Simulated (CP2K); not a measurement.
**C7H8OSi (SMILES C1=C[C@H]2C=C[Si@H](C=C2)O1): PM3**

Aim: the energy difference between two shapes of C7H8OSi at PM3, from 2 runs. 

Program for the calculation: CP2K 2026.2.

## (1) The system as given

C7H8OSi has 17 atoms, charge 0, and is taken as a singlet. As SMILES, `C1=C[C@H]2C=C[Si@H](C=C2)O1`. The shape is that of a GFN2-xTB optimisation.

Some bond lengths: C1–C2 1.327 Å, C2–C3 1.520 Å, C3–C4 1.510 Å, C4–C5 1.328 Å, C5–Si6 1.881 Å, Si6–C7 1.881 Å, C3–C8 1.510 Å, C7–C8 1.328 Å, C1–O9 1.347 Å, Si6–O9 1.655 Å, C1–H10 1.085 Å, C2–H11 1.079 Å, C3–H12 1.093 Å, C4–H13 1.084 Å, C5–H14 1.080 Å, Si6–H15 1.447 Å. Some angles: C1–C2–C3 126.8°, C2–C1–O9 127.9°, C2–C3–C4 108.9°, C2–C3–C8 108.9°, C4–C3–C8 113.4°, C3–C4–C5 122.1°, C4–C5–Si6 113.5°, C5–Si6–C7 99.1°, C5–Si6–O9 105.1°, C7–Si6–O9 105.1°.

## (2) Energy and forces at PM3

The input, job.inp:

```
&GLOBAL
  PROJECT_NAME job
  RUN_TYPE ENERGY_FORCE
  PRINT_LEVEL MEDIUM
&END

&FORCE_EVAL
  METHOD Quickstep
  &DFT
    &QS
      METHOD PM3
      EPS_DEFAULT 1.0E-10
      &SE
        &COULOMB
          CUTOFF [angstrom] 50
          RC_RANGE [angstrom] 0
        &END
        &EXCHANGE
          CUTOFF [angstrom] 50
          RC_RANGE [angstrom] 0
        &END
      &END
    &END
    &POISSON
      PERIODIC NONE
      POISSON_SOLVER ANALYTIC
    &END
    # SCF settings
    &SCF
      SCF_GUESS ATOMIC
      EPS_SCF 1.0E-07
      MAX_SCF 50
      &OT
        MINIMIZER DIIS
        PRECONDITIONER FULL_ALL
      &END
      &OUTER_SCF
        EPS_SCF 1.0E-07
        MAX_SCF 5
      &END
    &END
    &PRINT
      &MOMENTS
        PERIODIC F
        REFERENCE COM
        MAX_MOMENT 1
      &END
      &MO_CUBES
        NLUMO 1
        NHOMO -1
        WRITE_CUBE F
      &END
      &HIRSHFELD OFF
      &END
    &END
  &END
  # structure
  &SUBSYS
    &CELL
      ABC 17.5 16.3 16.7
      PERIODIC NONE
    &END
    &COORD
      C     -0.712480    -1.787710     0.000000
      C     -1.463190    -0.692980     0.000000
      C     -0.974110     0.746540     0.000000
      C     -0.182880     0.993460     1.262520
      C      1.043590     0.513140     1.431360
      Si     1.636060    -0.553320     0.000000
      C      1.043590     0.513140    -1.431360
      C     -0.182880     0.993460    -1.262520
      O      0.632490    -1.869280     0.000000
      H     -1.174010    -2.769640     0.000000
      H     -2.533590    -0.830010     0.000000
      H     -1.852770     1.397450     0.000000
      H     -0.688340     1.569390     2.028920
      H      1.581610     0.700160     2.348370
      H      2.933610    -1.193370     0.000000
      H      1.581610     0.700160    -2.348370
      H     -0.688340     1.569390    -2.028920
    &END
    &TOPOLOGY
      &CENTER_COORDINATES
      &END
    &END
  &END
  # extra output
  &PRINT
    &FORCES ON
    &END
  &END
&END
```

Launch:

```sh
$ OMP_NUM_THREADS=1 cp2k.psmp -i job.inp -o job.out
```

The program printed:

```text
CP2K| version string:                                       CP2K version 2026.2
[...]
 GLOBAL| Method name                                                        CP2K
[...]
 GLOBAL| Run type                                                   ENERGY_FORCE
[...]
                             - Atoms:                                         17
[...]
                             - Spherical basis functions:                     44
[...]
 Number of electrons:                                                         46
[...]
     1 OT DIIS     0.15E+00    0.0     0.33539823       -36.5733664639 -3.66E+01
[...]
    14 OT DIIS     0.15E+00    0.0     0.00000007       -48.4377323970 -4.63E-11
  *** SCF run converged in    14 steps ***
  Core-core repulsion energy [eV]:                           4951.32829164562827
  Core Hamiltonian energy [eV]:                             -2028.12324564942946
  Two-electron integral energy [eV]:                        -8482.52555078495061
  Electronic energy [eV]:                                   -6269.38602104190522
  Total energy [eV]:                                        -1318.05772939627627
  Atomic reference energy [eV]:                              1317.55765421082151
  Heat of formation [kcal/mol]:                               -11.53200864740700
[...]
 SE_DIPOLE| Moment [Debye]         -0.20412860      -0.60088614      -0.00000013
 SE_DIPOLE| Derivative [a.u.]       0.00000000       0.00000000       0.00000000
 *** WARNING in qs_scf_post_se.F:140 :: Printing of MO cube files not ***
 *** implemented for Semi-Empirical method.                           ***
 ENERGY| Total FORCE_EVAL ( QS ) energy [hartree]            -48.437732397014528
 FORCES| Atomic forces [hartree/bohr]
 FORCES|   Atom     x               y               z               |f|
 FORCES|      1  1.61623786E-02 -7.07636462E-03 -7.15169625E-08   1.76436226E-02
 FORCES|      2 -2.46609930E-03  3.15752425E-02  7.04445924E-08   3.16714001E-02
 FORCES|      3  8.63996168E-03 -2.30783452E-02  4.30598157E-09   2.46426248E-02
 FORCES|      4  1.20245101E-04 -2.44933101E-03 -1.12919567E-02   1.15551706E-02
 FORCES|      5  6.04931804E-03 -4.34829491E-03 -4.56543334E-03   8.73756825E-03
 FORCES|      6 -8.02743980E-03  4.69847850E-02 -4.11454061E-08   4.76656041E-02
 FORCES|      7  6.04933009E-03 -4.34825955E-03  4.56544002E-03   8.73756248E-03
 FORCES|      8  1.20223413E-04 -2.44936619E-03  1.12919472E-02   1.15551685E-02
 FORCES|      9 -3.04487974E-02 -4.45565413E-02  6.25881058E-08   5.39667919E-02
 FORCES|     10  2.71386051E-03 -9.74774164E-03 -4.24197438E-09   1.01184735E-02
 FORCES|     11 -1.04765919E-02  9.97717557E-04 -1.31997000E-08   1.05239925E-02
 FORCES|     12 -9.58498714E-03  8.54594510E-03 -3.66732880E-09   1.28415403E-02
 FORCES|     13 -3.51268244E-03  4.64366813E-03  5.68585457E-03   8.13827585E-03
[...]
```

Wall time 1.4 s (1 thread of Arm Neoverse N1, shared host); peak memory 0.14 GiB.

## (3) The distorted shape, same level

The input, mol.inp:

```
&GLOBAL
 PROJECT mol
 RUN_TYPE ENERGY_FORCE
 PRINT_LEVEL MEDIUM
&END GLOBAL

&FORCE_EVAL
 METHOD QS
 &DFT
  CHARGE 0
  MULTIPLICITY 1
  ! Quickstep
  &QS
   METHOD PM3
   EPS_DEFAULT 1.0E-10
   &SE
    &COULOMB
     CUTOFF [angstrom] 50
     RC_RANGE [angstrom] 0
    &END COULOMB
    &EXCHANGE
     CUTOFF [angstrom] 50
     RC_RANGE [angstrom] 0
    &END EXCHANGE
   &END SE
  &END QS
  &POISSON
   PERIODIC NONE
   POISSON_SOLVER ANALYTIC
  &END POISSON
  &SCF
   SCF_GUESS ATOMIC
   EPS_SCF 1.0E-07
   MAX_SCF 50
   &OT ON
    MINIMIZER DIIS
    PRECONDITIONER FULL_ALL
   &END OT
   &OUTER_SCF
    EPS_SCF 1.0E-07
    MAX_SCF 5
   &END OUTER_SCF
  &END SCF
  &PRINT
   &MOMENTS
    PERIODIC F
    REFERENCE COM
    MAX_MOMENT 1
   &END MOMENTS
   &MO_CUBES
    NLUMO 1
    NHOMO -1
    WRITE_CUBE F
   &END MO_CUBES
   &HIRSHFELD OFF
   &END HIRSHFELD
  &END PRINT
 &END DFT
 &SUBSYS
  ! vacuum box
  &CELL
   ABC [angstrom] 17.5 16.3 16.7
   PERIODIC NONE
  &END CELL
  &COORD
   C     -1.519456    -1.738768     0.000000
   C     -1.463190    -0.692980     0.000000
   C     -0.974110     0.746540     0.000000
   C     -0.182880     0.993460     1.262520
   C      1.043590     0.513140     1.431360
   Si     1.636060    -0.553320     0.000000
   C      1.043590     0.513140    -1.431360
   C     -0.182880     0.993460    -1.262520
   O      0.632490    -1.869280     0.000000
   H     -1.174010    -2.769640     0.000000
   H     -2.533590    -0.830010     0.000000
   H     -1.852770     1.397450     0.000000
   H     -0.688340     1.569390     2.028920
   H      1.581610     0.700160     2.348370
   H      2.933610    -1.193370     0.000000
   H      1.581610     0.700160    -2.348370
   H     -0.688340     1.569390    -2.028920
  &END COORD
  &TOPOLOGY
   &CENTER_COORDINATES
   &END CENTER_COORDINATES
  &END TOPOLOGY
 &END SUBSYS
 &PRINT
  &FORCES ON
  &END FORCES
 &END PRINT
&END FORCE_EVAL
```

Launch:

```sh
$ OMP_NUM_THREADS=1 cp2k.psmp -i mol.inp -o mol.out
```

The program printed (excerpt; [...] marks lines left out):

```text
CP2K| version string:                                       CP2K version 2026.2
[...]
 GLOBAL| Method name                                                        CP2K
[...]
 GLOBAL| Run type                                                   ENERGY_FORCE
[...]
                             - Atoms:                                         17
[...]
                             - Spherical basis functions:                     44
[...]
 Number of electrons:                                                         46
[...]
     1 OT DIIS     0.15E+00    0.0     0.33745177       -36.2974424556 -3.63E+01
[...]
    17 OT DIIS     0.15E+00    0.0     0.00000006       -48.0851322317 -6.32E-12
  *** SCF run converged in    17 steps ***
  Core-core repulsion energy [eV]:                           4883.90093371389685
  Core Hamiltonian energy [eV]:                             -2037.21758514310409
  Two-electron integral energy [eV]:                        -8310.29267904425797
  Electronic energy [eV]:                                   -6192.36392466523284
  Total energy [eV]:                                        -1308.46299095133577
  Atomic reference energy [eV]:                              1317.55765421082151
  Heat of formation [kcal/mol]:                               209.72793372708892
[...]
 SE_DIPOLE| Moment [Debye]          5.01176531      -1.14419763       0.00000068
 SE_DIPOLE| Derivative [a.u.]       0.00000000       0.00000000       0.00000000
 *** WARNING in qs_scf_post_se.F:140 :: Printing of MO cube files not ***
 *** implemented for Semi-Empirical method.                           ***
 ENERGY| Total FORCE_EVAL ( QS ) energy [hartree]            -48.085132231747849
[...]
```

It took 1.3 s on 1 thread of Arm Neoverse N1, shared host; peak memory 0.14 GiB.

## (4) Outcome

At PM3:

| quantity | value |
| --- | --- |
| first shape: total energy | -48.43773 Eh |
| first shape: dipole moment | 0.63 D |
| first shape: heat of formation at this unrelaxed shape | -11.5 kcal/mol |
| first shape: largest force on an atom | 2.775 eV/Å |
| distorted shape: total energy | -48.08513 Eh |
| distorted shape: dipole moment | 5.14 D |
| distorted shape: heat of formation at this unrelaxed shape | 209.7 kcal/mol |
| distorted shape: largest force on an atom | 30.520 eV/Å |
| energy change with the atoms displaced | 9.595 eV |

In words: With the atoms displaced the energy rises by 9.59 eV (926 kJ/mol). The first shape isn't relaxed at this level, so the change isn't measured from a minimum. The largest force (first shape) is 2.78 eV/Å: the shape isn't a stationary point for this species at this level.
